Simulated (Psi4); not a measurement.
# SiSbH5 (SbH2(SiH3)) at CASSCF(4,4)/def2-SVP (density fitting, core potential, density fitting for correlation, nat orbs yes, sweep point 3)

Aim: the energy change on altering one bond length of SiSbH5 (SbH2(SiH3)) at CASSCF(4,4)/def2-SVP (density fitting, core potential, density fitting for correlation, nat orbs yes, sweep point 3), from 2 runs. The job is set up through a Python script.

Program for the calculation: Psi4 1.11.

**1. Starting point**

SiSbH5 has 7 atoms, charge 0, and is taken as a singlet. As SMILES, `[H][Sb]([H])[SiH3]`. Geometry: a GFN2-xTB relaxation, a rough one for these elements and not checked as a minimum.

Bond lengths: Sb1–Si4 2.534 Å, Sb1–H2 1.692 Å, Sb1–H3 1.692 Å, Si4–H5 1.461 Å, Si4–H6 1.463 Å, Si4–H7 1.462 Å. Angles: Sb1–Si4–H5 116.5°, Sb1–Si4–H6 108.6°, Sb1–Si4–H7 109.3°, H2–Sb1–Si4 90.4°, H3–Sb1–Si4 90.9°, H5–Si4–H6 107.3°, H5–Si4–H7 107.4°, H6–Si4–H7 107.3°, H2–Sb1–H3 88.4°.

**2. A single-point energy at CASSCF(4,4)/def2-SVP (density fitting, core potential, density fitting for correlation, nat orbs yes, sweep point 3)**

The input, job.py:

```python
import psi4

psi4.set_memory(1600000000)
psi4.set_num_threads(1)
psi4.set_output_file('output.dat', False)

m = psi4.geometry("""
0 1
Sb     1.12977276     2.07563738     2.18393758
H      3.72527380     1.97997944     0.31830547
H     -0.11410166     4.24543981     0.19212846
Si    -0.85360819    -1.48237676    -0.33312092
H     -0.93552782    -1.15630452    -3.07328049
H     -3.45615790    -1.82900922     0.53105084
H      0.50434901    -3.83334724     0.18097907
units au
symmetry c1
""")

psi4.set_options({
    'reference': 'rhf',
    'puream': True,
    'scf_type': 'df',
    'restricted_docc': [19],
    'active': [4],
    'mcscf_type': 'df',
    'mcscf_maxiter': 80,
    'mcscf_r_convergence': 0.0001,
    'mcscf_e_convergence': 1e-06,
    'nat_orbs': True,
})

e_tot = psi4.energy('casscf/def2-SVP', molecule=m)
print(f'total energy {e_tot:.8f} hartree = {e_tot * 27.211386:.5f} eV')
```

Run with:

```bash
$ python job.py
```

output.dat, shortened:

```text
[...]
    !!!  WARNING: ECP capability is in beta. Please check occupations closely.  !!!
[...]
  Running in c1 symmetry.
[...]
  Nuclear repulsion =  114.304991696554737
[...]
  Multiplicity = 1
[...]
  Nalpha       = 21
  Nbeta        = 21
[...]
    Number of basis functions: 69
[...]
   @DF-RHF iter   1:  -530.93665568503104   -2.33738e+00   3.34642e-03 ADIIS/DIIS
[...]
   @DF-RHF iter  11:  -530.98487759266538   -1.36424e-12   1.82703e-09 DIIS
[...]
    Orbital Energies [Eh]
    ---------------------
    Doubly Occupied:
       1A    -68.755243     2A     -6.518396     3A     -6.130341
       4A     -4.588936     5A     -4.588047     6A     -4.583569
       7A     -4.240282     8A     -4.240013     9A     -4.239884
      10A     -1.620511    11A     -1.619279    12A     -1.615074
      13A     -1.613682    14A     -1.610627    15A     -0.778943
      16A     -0.688482    17A     -0.498347    18A     -0.494625
      19A     -0.455029    20A     -0.410844    21A     -0.347729
[...]
   @DF-MCSCF Final Energy: -531.003686076483746
[...]
    Warning: Norm of correction (root 0) is < 1.0E-13
   @CI  1:     0   -531.003686076484   0.0000E+00   1.5185E-13 c
   ==> Energetics <==
    SCF energy =         -530.984877592665384
    Total MCSCF energy = -531.003686076483746
[...]
 Multipole Moments:
 ------------------------------------------------------------------------------------
     Multipole            Electronic (a.u.)      Nuclear  (a.u.)        Total (a.u.)
 ------------------------------------------------------------------------------------
 L = 1.  Multiply by 2.5417464519 to convert [e a0] to [Debye]
 Dipole X            :         16.9145452          -16.9217362           -0.0071910
 Dipole Y            :         30.6142277          -30.6044004            0.0098274
 Dipole Z            :         25.3601306          -25.2820439            0.0780867
 Magnitude           :                                                    0.0790305
[...]
```

Standard output:

```text
total energy -531.00368608 hartree = -14449.34627 eV
```

Wall time 2.9 s (1 thread of Intel Xeon at 2.60GHz (Ice Lake), shared host); peak memory 0.24 GiB.

**3. The distorted shape**

The input, run.py:

```python
import psi4

psi4.set_memory('1600 MB')
psi4.set_num_threads(1)
psi4.set_output_file('psi4.out', False)

molecule = psi4.geometry("""
0 1
Sb     1.52644895     2.78724021     2.68734929
H      4.12194999     2.69158227     0.82171717
H      0.28257453     4.95704264     0.69554016
Si    -0.85360819    -1.48237676    -0.33312092
H     -0.93552782    -1.15630452    -3.07328049
H     -3.45615790    -1.82900922     0.53105084
H      0.50434901    -3.83334724     0.18097907
units au
symmetry c1
""")

options = {'basis': 'def2-SVP', 'puream': True, 'scf_type': 'df', 'restricted_docc': [19], 'active': [4], 'mcscf_type': 'df', 'mcscf_maxiter': 80, 'mcscf_r_convergence': 0.0001, 'mcscf_e_convergence': 1e-06, 'nat_orbs': True}
psi4.set_options(options)

E = psi4.energy("casscf")
print('E =', round(E, 9))
```

Run with:

```bash
$ python run.py
```

psi4.out, shortened:

```text
[...]
    !!!  WARNING: ECP capability is in beta. Please check occupations closely.  !!!
[...]
  Running in c1 symmetry.
[...]
  Nuclear repulsion =  101.073171382454348
[...]
  Multiplicity = 1
[...]
  Nalpha       = 21
  Nbeta        = 21
[...]
    Number of basis functions: 69
[...]
   @DF-RHF iter   1:  -530.92244554094816   -2.57227e+00   2.99224e-03 DIIS/ADIIS
[...]
   @DF-RHF iter  11:  -530.96477175839516   -2.38742e-12   3.28555e-09 DIIS
[...]
    Orbital Energies [Eh]
    ---------------------
    Doubly Occupied:
       1A    -68.771054     2A     -6.525370     3A     -6.141549
       4A     -4.595187     5A     -4.595116     6A     -4.590294
       7A     -4.251387     8A     -4.251345     9A     -4.251205
      10A     -1.625970    11A     -1.625101    12A     -1.621597
      13A     -1.619582    14A     -1.616985    15A     -0.744966
      16A     -0.701908    17A     -0.491619    18A     -0.490888
      19A     -0.458442    20A     -0.392381    21A     -0.325485
[...]
   @DF-MCSCF Final Energy: -530.990718611579609
[...]
    Warning: Norm of correction (root 0) is < 1.0E-13
   @CI  1:     0   -530.990718611580   4.4409E-16   1.1742E-13 c
   ==> Energetics <==
    SCF energy =         -530.964771758395273
    Total MCSCF energy = -530.990718611579609
[...]
 Multipole Moments:
 ------------------------------------------------------------------------------------
     Multipole            Electronic (a.u.)      Nuclear  (a.u.)        Total (a.u.)
 ------------------------------------------------------------------------------------
 L = 1.  Multiply by 2.5417464519 to convert [e a0] to [Debye]
 Dipole X            :         20.3404609          -20.3097250            0.0307359
 Dipole Y            :         36.7449676          -36.6821597            0.0628079
 Dipole Z            :         29.7048476          -29.5816547            0.1231929
 Magnitude           :                                                    0.1416545
[...]
```

The script printed:

```text
E = -530.990718612
```

It took 2.8 s on 1 thread of Intel Xeon at 2.60GHz (Ice Lake), shared host; peak memory 0.23 GiB.

**4. Outcome**

At CASSCF(4,4)/def2-SVP (density fitting, core potential, density fitting for correlation, nat orbs yes, sweep point 3):

| quantity | value |
| --- | --- |
| first shape: total energy | -531.00369 Eh |
| first shape: dipole moment (correlated density) | 0.20 D |
| distorted shape: total energy | -530.99072 Eh |
| distorted shape: dipole moment (correlated density) | 0.36 D |
| energy change with the Sb1–Si4 bond stretched from 2.534 to 3.041 Å | 0.353 eV |

What this shows: With the Sb1–Si4 bond stretched from 2.534 to 3.041 Å the energy rises by 0.35 eV (8.1 kcal/mol). The first shape isn't relaxed at this level, so the change isn't measured from a minimum.
